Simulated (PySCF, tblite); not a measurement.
# C3H4BF3O: geometry, infrared bands and NMR shifts

Aim: predict the infrared bands and NMR shifts of C3H4BF3O (`BC(=C)OC(F)(F)F`).

The runs use tblite 0.8.0 and PySCF 2.14.0, with density-fitted response routines of our own; the level of theory stands in each step. All values are computed, except where a source is named. Atoms are numbered from 0 throughout.

### 1 The molecule as given

12 atoms, charge 0, multiplicity 1; geometry from: force field or distance geometry start.

Bonds of the start (Å): B0–C1 1.55, C1–C2 1.33, C1–O3 1.38, O3–C4 1.41, C4–F5 1.39, C4–F6 1.37, C4–F7 1.40, B0–H8 1.20, B0–H9 1.19, C2–H10 1.07, C2–H11 1.09.

### 2 Optimising the geometry with GFN2-xTB

The job: settings as JSON, then the geometry in Å.

```
{"job": {"kind": "relax", "xc": "GFN2-xTB", "basis": "xTB"}, "charge": 0, "multiplicity": 1}
B     -1.632900     1.125500     0.417400
C     -0.617700     0.101800    -0.156300
C     -0.996500    -1.160200    -0.315200
O      0.654700     0.558800    -0.445500
C      1.857700     0.006200     0.030600
F      2.974500     0.688100    -0.447400
F      1.939700    -0.120800     1.394400
F      1.932300    -1.286400    -0.496900
H     -1.152400     2.084700     0.947000
H     -2.654100     1.322100    -0.170600
H     -0.291900    -1.864000    -0.710800
H     -2.012100    -1.456400    -0.072700
```

Launch:

```
> OMP_NUM_THREADS=1 python probes_run.py task.json out
```

The driver reads the jobs from task.json and runs them one after another.

What it wrote:

```text
step      E/eV     max force
  0    -759.41196    3.620
  1    -759.83320    1.635
  2    -760.00273    1.449
  3    -760.06318    0.867
  4    -760.12964    0.490
  5    -760.14165    0.356
  6    -760.15375    0.309
  7    -760.16123    0.182
  8    -760.16408    0.178
  9    -760.16914    0.173
 10    -760.17413    0.222
 11    -760.18038    0.251
 12    -760.18611    0.221
 13    -760.19178    0.178
 14    -760.19719    0.206
 15    -760.20213    0.189
 16    -760.20567    0.135
 17    -760.20801    0.113
 18    -760.20976    0.110
 19    -760.21129    0.097
 20    -760.21292    0.119
 21    -760.21502    0.135
 22    -760.21791    0.140
 23    -760.22159    0.173
 24    -760.22569    0.204
 25    -760.22958    0.222
 26    -760.23312    0.202
 27    -760.23674    0.163
 28    -760.24051    0.173
 29    -760.24429    0.196
 30    -760.24735    0.223
 31    -760.25009    0.188
 32    -760.25347    0.145
 33    -760.25813    0.174
 34    -760.25972    0.133
 35    -760.26206    0.133
 36    -760.26398    0.177
 37    -760.26683    0.155
 38    -760.27162    0.199
 39    -760.27418    0.154
 40    -760.27657    0.169
 41    -760.27870    0.126
 42    -760.28060    0.113
 43    -760.28195    0.098
 44    -760.28291    0.072
 45    -760.28395    0.123
 46    -760.28512    0.126
 47    -760.28671    0.138
 48    -760.28872    0.120
 49    -760.29011    0.113
 50    -760.29146    0.107
 51    -760.29260    0.077
 52    -760.29346    0.072
 53    -760.29407    0.066
 54    -760.29464    0.080
 55    -760.29552    0.134
 56    -760.29698    0.130
 57    -760.30037    0.106
 58    -760.30285    0.133
 59    -760.30634    0.167
 60    -760.30966    0.155
 61    -760.31219    0.233
 62    -760.31374    0.215
 63    -760.31718    0.122
 64    -760.31904    0.110
 65    -760.32149    0.121
 66    -760.32337    0.128
 67    -760.32451    0.110
 68    -760.32551    0.101
 69    -760.32603    0.079
 70    -760.32740    0.068
 71    -760.32833    0.070
 72    -760.32960    0.094
 73    -760.33085    0.096
 74    -760.33220    0.082
 75    -760.33343    0.068
 76    -760.33421    0.065
 77    -760.33468    0.050
 78    -760.33509    0.049
 79    -760.33542    0.043
 80    -760.33564    0.029
 81    -760.33575    0.021
 82    -760.33582    0.024
 83    -760.33592    0.031
 84    -760.33608    0.038
 85    -760.33630    0.043
 86    -760.33655    0.040
 87    -760.33675    0.034
 88    -760.33692    0.033
 89    -760.33704    0.031
 90    -760.33711    0.021
 91    -760.33714    0.014
 92    -760.33716    0.014
 93    -760.33717    0.010
```

Step by step: (not every step is listed)

| step | energy from step 0 (eV) | largest force (eV/Å) |
| --- | --- | --- |
| 0 | 0.0000 | 3.6201 |
| 1 | -0.4212 | 1.6349 |
| 2 | -0.5908 | 1.4495 |
| 3 | -0.6512 | 0.8665 |
| 4 | -0.7177 | 0.4895 |
| 5 | -0.7297 | 0.3559 |
| 6 | -0.7418 | 0.3091 |
| 7 | -0.7493 | 0.1824 |
| 8 | -0.7521 | 0.1779 |
| 16 | -0.7937 | 0.1354 |
| 24 | -0.8137 | 0.2043 |
| 32 | -0.8415 | 0.1451 |
| 40 | -0.8646 | 0.1688 |
| 48 | -0.8768 | 0.1203 |
| 56 | -0.8850 | 0.1297 |
| 64 | -0.9071 | 0.1095 |
| 72 | -0.9176 | 0.0942 |
| 80 | -0.9237 | 0.0294 |
| 88 | -0.9250 | 0.0334 |
| 89 | -0.9251 | 0.0309 |
| 90 | -0.9252 | 0.0215 |
| 91 | -0.9252 | 0.0141 |
| 92 | -0.9252 | 0.0136 |
| 93 | -0.9252 | 0.0101 |

Distances of close pairs at the start and the end, largest changes first:

| bond | before (Å) | after (Å) | change (Å) |
| --- | --- | --- | --- |
| O3–C4 | 1.407 | 1.315 | -0.092 |
| C4–F5 | 1.393 | 1.330 | -0.063 |
| C4–F7 | 1.398 | 1.348 | -0.050 |
| C1–O3 | 1.383 | 1.415 | +0.033 |
| B0–H8 | 1.196 | 1.164 | -0.032 |
| B0–H9 | 1.195 | 1.164 | -0.031 |
| C4–F6 | 1.372 | 1.348 | -0.024 |
| C2–H11 | 1.085 | 1.074 | -0.011 |

The final coordinates are the input of the step that follows.

### 3 Infrared spectrum with GFN2-xTB

The job: settings as JSON, then the geometry in Å.

```
{"job": {"kind": "ir", "xc": "GFN2-xTB", "basis": "xTB"}, "charge": 0, "multiplicity": 1}
B     -1.645368     1.331160     0.131631
C     -0.573108     0.216343     0.016877
C     -0.849382    -1.085230    -0.094778
O      0.755011     0.704492     0.040697
C      1.783375    -0.111721    -0.026809
F      2.906357     0.599396     0.017808
F      1.855179    -1.003245     0.981336
F      1.843888    -0.847030    -1.154931
H     -1.312541     2.442635     0.224559
H     -2.766960     1.019604     0.119398
H     -0.117102    -1.872273    -0.175470
H     -1.878152    -1.394816    -0.106345
```

What it wrote:

```text
mode    cm-1     km/mol
  1      57.0      0.00
  2     106.1      1.01
  3     168.5      2.12
  4     188.3      0.83
  5     292.6      3.53
  6     357.5      2.85
  7     364.5      0.24
  8     426.4      0.12
  9     448.7     14.70
 10     512.2     23.12
 11     554.2     20.32
 12     630.0      7.32
 13     702.1      4.00
 14     788.8     30.65
 15     814.4    120.75
 16     856.7     16.94
 17     885.6      2.55
 18     911.9     26.65
 19     970.1     39.70
 20    1009.1    496.70
 21    1099.5    353.71
 22    1139.8     26.59
 23    1208.1    674.01
 24    1215.5    103.32
 25    1402.5      6.94
 26    1630.4     64.94
 27    2683.6     53.91
 28    2736.8     78.68
 29    3108.4      2.98
 30    3155.9      4.60
```

Which atoms move in the most intense modes:

| cm⁻¹ | km/mol | atoms |
| --- | --- | --- |
| 814 | 120.8 | H8 34 %, H9 31 %, B0 27 % |
| 1009 | 496.7 | C4 76 %, F6 11 %, F7 11 % |
| 1100 | 353.7 | C4 71 %, F5 15 % |
| 1208 | 674.0 | C4 66 %, O3 31 % |
| 1216 | 103.3 | C1 39 %, B0 22 %, H8 14 % |
| 1630 | 64.9 | C1 49 %, C2 42 % |
| 2684 | 53.9 | H9 54 %, H8 42 % |
| 2737 | 78.7 | H8 50 %, H9 38 %, B0 12 % |

### 4 Nuclear shieldings: PBE0/pcSseg-1

Settings changed since step 3:

```diff
@@ -1,2 +1,2 @@
-{"job": {"kind": "ir", "xc": "GFN2-xTB", "basis": "xTB"}, "charge": 0, "multiplicity": 1}
+{"job": {"kind": "nmr", "xc": "PBE0", "basis": "pcSseg-1"}, "charge": 0, "multiplicity": 1}
 B     -1.645368     1.331160     0.131631
```

With the program's defaults for keys left out, this is: GIAO PBE0/pcSseg-1 NMR shielding, non-relativistic, gas phase.

What it wrote:

```text
coarse grid: 11168 points
cycle   1  E = -515.4670034435  dE =  1.303e+00  |g| = 9.971e-01  |ddm| = 3.000e+00
cycle   2  E = -515.3325380570  dE =  1.345e-01  |g| = 1.415e+00  |ddm| = 1.082e+00
cycle   3  E = -515.6334175018  dE = -3.009e-01  |g| = 5.054e-02  |ddm| = 6.229e-01
cycle   4  E = -515.6337129565  dE = -2.955e-04  |g| = 3.318e-02  |ddm| = 4.948e-02
cycle   5  E = -515.6338926272  dE = -1.797e-04  |g| = 8.841e-03  |ddm| = 2.145e-02
cycle   6  E = -515.6339079460  dE = -1.532e-05  |g| = 2.120e-03  |ddm| = 7.056e-03
cycle   7  E = -515.6339089705  dE = -1.024e-06  |g| = 7.919e-04  |ddm| = 2.044e-03
final grid: 112344 points
cycle   8  E = -515.7105344673  dE = -5.165e-05  |g| = 9.242e-03  |ddm| = 2.371e-02
cycle   9  E = -515.7105231168  dE =  1.135e-05  |g| = 1.253e-02  |ddm| = 1.198e-02
cycle  10  E = -515.7105507152  dE = -2.760e-05  |g| = 9.734e-04  |ddm| = 6.747e-03
cycle  11  E = -515.7105508917  dE = -1.765e-07  |g| = 4.629e-04  |ddm| = 1.054e-03
cycle  12  E = -515.7105509312  dE = -3.946e-08  |g| = 1.331e-04  |ddm| = 3.614e-04
cycle  13  E = -515.7105509349  dE = -3.773e-09  |g| = 4.040e-05  |ddm| = 1.079e-04
cycle  14  E = -515.7105509353  dE = -3.884e-10  |g| = 9.983e-06  |ddm| = 3.375e-05
converged SCF energy = -515.7105509353

GIAO shielding tensors (ppm)
atom      isotropic    diamagn.    paramagn.     s11        s22        s33       span
  0 B       26.850     191.531    -164.680    -34.204     -7.488    122.243    156.447
  1 C       13.049     252.444    -239.396    -98.427     40.808     96.765    195.192
  2 C       48.138     257.504    -209.366    -53.667     40.486    157.597    211.264
  3 O      154.987     400.689    -245.702    114.970    157.093    192.897     77.927
  4 C       56.531     237.875    -181.344     51.789     53.913     63.891     12.102
  5 F      239.010     468.443    -229.433    173.528    188.583    354.921    181.393
  6 F      246.640     473.879    -227.238    160.594    222.754    356.573    195.979
  7 F      245.893     473.857    -227.964    160.082    222.532    355.065    194.983
  8 H       24.707      29.403      -4.697     18.906     26.896     28.318      9.413
  9 H       24.955      29.484      -4.529     19.252     27.741     27.872      8.620
 10 H       24.977      31.492      -6.515     21.470     23.055     30.405      8.935
 11 H       25.401      30.529      -5.128     23.974     24.820     27.408      3.434
```

It took 32 s on 1 thread of Arm Neoverse N1, shared host; peak memory 0.72 GiB.

Shifts follow as δ = σ(reference) − σ, with reference shieldings (ppm) from runs at the same level and on the same kind of geometry: ¹H TMS 31.72, ¹³C TMS 186.9, ¹⁹F CFCl3 170.9, ¹⁷O H2O 336.1, ¹¹B BF3·OEt2 100.1. The references are single molecules in the gas phase, so shifts against H2O, NH3, PH3, H3PO4 or CFCl3 are not on the usual liquid scales and can be off by tens of ppm. Atoms listed in one row are averaged.

| atoms | environment | σ (ppm) | δ (ppm) | δ scaled to CDCl3 |
| --- | --- | --- | --- | --- |
| C1 | alkene carbon bearing oxygen | 13.0 | 173.9 | 167.8 |
| C2 | β carbon of an enol-ether or enamine type C=C | 48.1 | 138.8 | 133.5 |
| C4 | CF3 carbon | 56.5 | 130.4 | 125.3 |
| H8, H9 | hydrogen on a boron bonded to C | 24.83 | 6.89 | – |
| H10 | hydrogen on a β carbon of an enol-ether or enamine type C=C | 24.98 | 6.74 | 6.46 |
| H11 | hydrogen on a β carbon of an enol-ether or enamine type C=C | 25.40 | 6.32 | 6.06 |
| B0 | boron bonded to C, 2 H | 26.9 | 73.2 | – |
| O3 | ether oxygen | 155.0 | 181.1 | – |
| F5, F6, F7 | fluorine of an OCF3 group | 243.8 | -72.9 | – |

The scaled column applies a straight-line fit of computed shieldings to shifts measured in CDCl3, and one for carbons that bear F (root-mean-square error 0.16 ppm for H, 1.9 ppm for C).

Charges from the same density, by scheme (e):

| atoms | Mulliken | IAO | Hirshfeld | ESP fit |
| --- | --- | --- | --- | --- |
| B0 | 0.23 | 0.04 | 0.15 | 0.24 |
| C1 | -0.09 | 0.06 | 0.01 | 0.29 |
| C2 | -0.12 | -0.28 | -0.07 | -0.52 |
| O3 | -0.46 | -0.32 | -0.12 | -0.38 |
| C4 | 0.95 | 0.95 | 0.31 | 0.71 |
| F5, F6, F7 | -0.27 | -0.28 | -0.10 | -0.20 |

Mayer bond orders: B0–C1 1.02, C1–C2 1.84, C1–O3 0.83, O3–C4 1.12, C4–F5 1.06, C4–F6 0.99, C4–F7 0.99.

### 5 Summary of results

| quantity | value |
| --- | --- |
| strongest single infrared mode (GFN2-xTB) | 1208 cm⁻¹, 674 km/mol |
| zero-point energy (GFN2-xTB) | 43.5 kcal/mol |
| ¹³C shifts against TMS (PBE0/pcSseg-1) | 173.9, 138.8, 130.4 ppm |
| ¹H shifts against TMS (PBE0/pcSseg-1, means over atoms taken as alike) | 6.89, 6.74, 6.32 ppm |
| ¹¹B shifts against BF3·OEt2 (PBE0/pcSseg-1) | 73.2 ppm |
| ¹⁷O shifts against H2O (PBE0/pcSseg-1) | 181.1 ppm |
| ¹⁹F shifts against CFCl3 (PBE0/pcSseg-1, means over atoms taken as alike) | -72.9 ppm |

Relaxing lowered the energy by 0.925 eV in 93 steps; the close pair that moved most is O3–C4, from 1.407 to 1.315 Å. No mode is imaginary among the 30: a minimum at this level. The strongest single mode, at 1208 cm⁻¹, moves mainly C4. Unscaled tight-binding wavenumbers are off by several per cent, some by more. Its intensities can rank the bands wrongly. The most deshielded carbon is C1 (alkene carbon bearing oxygen), at 173.9 ppm: an sp2 carbon further deshielded by the attached heteroatom. At PBE0/pcSseg-1: Shielding is most anisotropic at C2 (span 211 ppm, paramagnetic term -209 ppm).
